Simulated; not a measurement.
**InH3Cl− ([InClH3]-): levels of theory compared**

We compute a comparison of 6 runs (BHLYP/STO-3G, UB3LYP/STO-3G, UPBE/STO-3G, UPBE0/STO-3G, MP2/STO-3G, CCSD(T)/STO-3G) of InH3Cl− ([InClH3]-). 

Program for the calculation: unnamed code.

6 further runs of the same task are left out: 6 that didn't finish.

### 1 The molecule

The species is InH3Cl− (5 atoms), meant as a singlet with charge -1. As SMILES, `[H][In-]([H])([H])[Cl]`. The Cl2–In1 distance was set to 5.849 Å, away from the relaxed value. At this shape a bond of the SMILES string is far longer than usual.

Bond lengths: In1–H3 1.697 Å, In1–H4 1.696 Å, In1–H5 1.697 Å. Angles: H3–In1–H4 111.9°, H3–In1–H5 112.2°, H4–In1–H5 112.2°.

### 2 The energy at BHLYP/STO-3G (run 1)

Input file job.yaml:

```yaml
crystal:
  periodic: [false, false, false]
  atoms:
    - symbol: In
      position_ang: [-0.024575, 0.032075, -3.684706]
    - symbol: Cl
      position_ang: [0.012800, -0.020350, 2.163640]
    - symbol: H
      position_ang: [1.598365, 0.044835, -4.179936]
    - symbol: H
      position_ang: [-0.840515, 1.442445, -4.154946]
    - symbol: H
      position_ang: [-0.835775, -1.373185, -4.180066]
basis:
  gaussian:
    orbitals: STO-3G
total_charge: -1
accuracy: high
hamiltonian:
  xc: {name: BHLYP}
```

On the command line:

```bash
$ dft run job.yaml --threads 1 --pin off --max-ram 2610MiB --events-out events.jsonl --progress --plain --runs-dir runs
```

What it wrote:

```text
Warning: RAYON_NUM_THREADS=1 ignored (pool sized by the plan → 1); use --threads N
Functional definition: BHLYP
  name "BHLYP"
  parameter a = 0.5
  exchange = (1 - a)*b88_x + a*exact_x
  correlation = lyp_c
662 factors; integrals over basis functions are off by at most 2.1e-8 eV
mean field evaluation 1: about -167129.5028 eV, gradient 8.6e0 eV
mean field evaluation 2: about -167129.8702 eV, gradient 2.1e0 eV
mean field evaluation 4: about -167129.9030 eV, gradient 3.3e-1 eV
mean field evaluation 8: about -167129.8848 eV, gradient 6.9e-2 eV
mean field evaluation 16: about -167129.8851 eV, gradient 2.9e-6 eV
mean field evaluation 32: about -167129.8432 eV, gradient 1.0e0 eV
mean field -167129.88505533 eV, -6141.9099910785 hartree, gradient 1.8e-8 eV, S^2 0.000000; 2 other end points of the search recorded, 0 dependent functions left out
reference -167129.88508089 eV, -6141.9099920179 hartree; 35, 35 occupied and 4, 4 virtual orbitals, 662 factors
Total energy: -167129.88508089 eV, -6141.9099920179 hartree
```

Wall time 3.3 s (1 thread of Arm Neoverse V1, shared host); peak memory 0.13 GiB.

### 3 A single-point energy at UB3LYP/STO-3G (run 2)

Input file in.yaml:

```yaml
crystal:
  periodic: [false, false, false]
  atoms:
    - {symbol: In, position_ang: [-0.024575, 0.032075, -3.684706]}
    - {symbol: Cl, position_ang: [0.012800, -0.020350, 2.163640]}
    - {symbol: H, position_ang: [1.598365, 0.044835, -4.179936]}
    - {symbol: H, position_ang: [-0.840515, 1.442445, -4.154946]}
    - {symbol: H, position_ang: [-0.835775, -1.373185, -4.180066]}
basis:
  gaussian:
    orbitals: STO-3G
total_charge: -1
magnetization:
  spin_polarized: true
hamiltonian:
  xc: {name: B3LYP}
accuracy: high
```

On the command line:

```bash
$ dft run in.yaml --threads 1 --pin off --max-ram 2610MiB --events-out events.jsonl --progress --plain --runs-dir runs
```

What it wrote:

```text
Warning: RAYON_NUM_THREADS=1 ignored (pool sized by the plan → 1); use --threads N
Functional definition: B3LYP
  name "B3LYP"
  parameter a0 = 0.2
  parameter ax = 0.72
  parameter ac = 0.81
  exchange = (1 - a0 - ax)*slater_x + ax*b88_x + a0*exact_x
  correlation = (1 - ac)*vwn_rpa_c + ac*lyp_c
662 factors; integrals over basis functions are off by at most 2.1e-8 eV
mean field evaluation 1: about -167123.3905 eV, gradient 1.1e1 eV
mean field evaluation 2: about -167097.1535 eV, gradient 1.3e1 eV
mean field evaluation 4: about -167124.4136 eV, gradient 1.3e0 eV
mean field evaluation 8: about -167098.2081 eV, gradient 7.4e0 eV
mean field evaluation 16: about -167124.7551 eV, gradient 4.1e-1 eV
mean field evaluation 32: about -167116.9357 eV, gradient 1.6e1 eV
mean field evaluation 64: about -167124.7966 eV, gradient 1.5e-2 eV
mean field -167124.80268641 eV, -6141.7232174658 hartree, gradient 1.5e-8 eV, S^2 0.256226; 6 other end points of the search recorded, 0 dependent functions left out
reference -167124.80272387 eV, -6141.7232188423 hartree; 35, 35 occupied and 4, 4 virtual orbitals, 662 factors
Total energy: -167124.80272387 eV, -6141.7232188423 hartree
```

Wall time 11 s (1 thread of Arm Neoverse V1, shared host); peak memory 0.21 GiB.

Runs 3 to 5 aren't shown in full; the table further down has their settings and results.

### 4 The energy at CCSD(T)/STO-3G (run 6)

Input file job.yaml:

```yaml
crystal:
  periodic: [false, false, false]
  atoms:
    - {symbol: In, position_ang: [-0.024575, 0.032075, -3.684706]}
    - {symbol: Cl, position_ang: [0.012800, -0.020350, 2.163640]}
    - {symbol: H, position_ang: [1.598365, 0.044835, -4.179936]}
    - {symbol: H, position_ang: [-0.840515, 1.442445, -4.154946]}
    - {symbol: H, position_ang: [-0.835775, -1.373185, -4.180066]}
basis:
  gaussian:
    orbitals: STO-3G
total_charge: -1
correlation:
  method: ccsd_t
  frozen_orbitals: {Cl: 5, H: 0, In: 18}
accuracy: high
scf:
  omitted_lower_state_checks: [cluster_reference, increment]
```

On the command line:

```bash
$ dft run job.yaml --threads 1 --pin off --max-ram 2610MiB --events-out events.jsonl --progress --plain --runs-dir runs
```

What it wrote:

```text
Warning: RAYON_NUM_THREADS=1 ignored (pool sized by the plan → 1); use --threads N
[... 11 lines left out ...]
23 core orbitals not correlated: weight in the atoms' cores, before any rotation towards them, 1.000 or more for the frozen orbitals, at most 0.000 for the correlated occupied ones
[... 24 lines left out ...]
Total energy: -167053.55069135 eV, -6139.1047549437 hartree
Checks for a lower state left out: cluster_reference, increment
```

It took 0.72 s on 1 thread of Arm Neoverse V1, shared host; peak memory 0.094 GiB.

### 5 Overview of the runs

| run | level | frozen core orbitals | energy (Eh) | wall time |
| --- | --- | --- | --- | --- |
| 1 | BHLYP/STO-3G | – | -6141.909992 | 3.3 s |
| 2 | UB3LYP/STO-3G | – | -6141.723219 | 11 s |
| 3 | UPBE/STO-3G | – | -6140.914317 | 21 s |
| 4 | UPBE0/STO-3G | – | -6141.306794 | 6.9 s |
| 5 | MP2/STO-3G | 23 | -6139.086874 | 0.62 s |
| 6 | CCSD(T)/STO-3G | 23 | -6139.104755 | 0.72 s |

### 6 Results

| quantity | value |
| --- | --- |
| run 6: total energy | -6139.10475 Eh |
| run 6: correlation energy (23 core orbitals frozen) | -51.8 mEh |
| run 6: (T) correction | -0.43 mEh |
| run 6: T1 diagnostic | 0.005 |

Totals of different functionals can't be ranked against each other. In runs 1, 2, 3, 4, 5, 6 the basis is minimal, so the values are rough. In runs 1, 2, 3, 4, 5, 6 relativity is left out where basis or elements ask for it. Spin contamination of the reference: run 3 ⟨S²⟩ = 0.31, run 2 ⟨S²⟩ = 0.26, run 4 ⟨S²⟩ = 0.23. All runs together took 44 s, the longest 21 s.
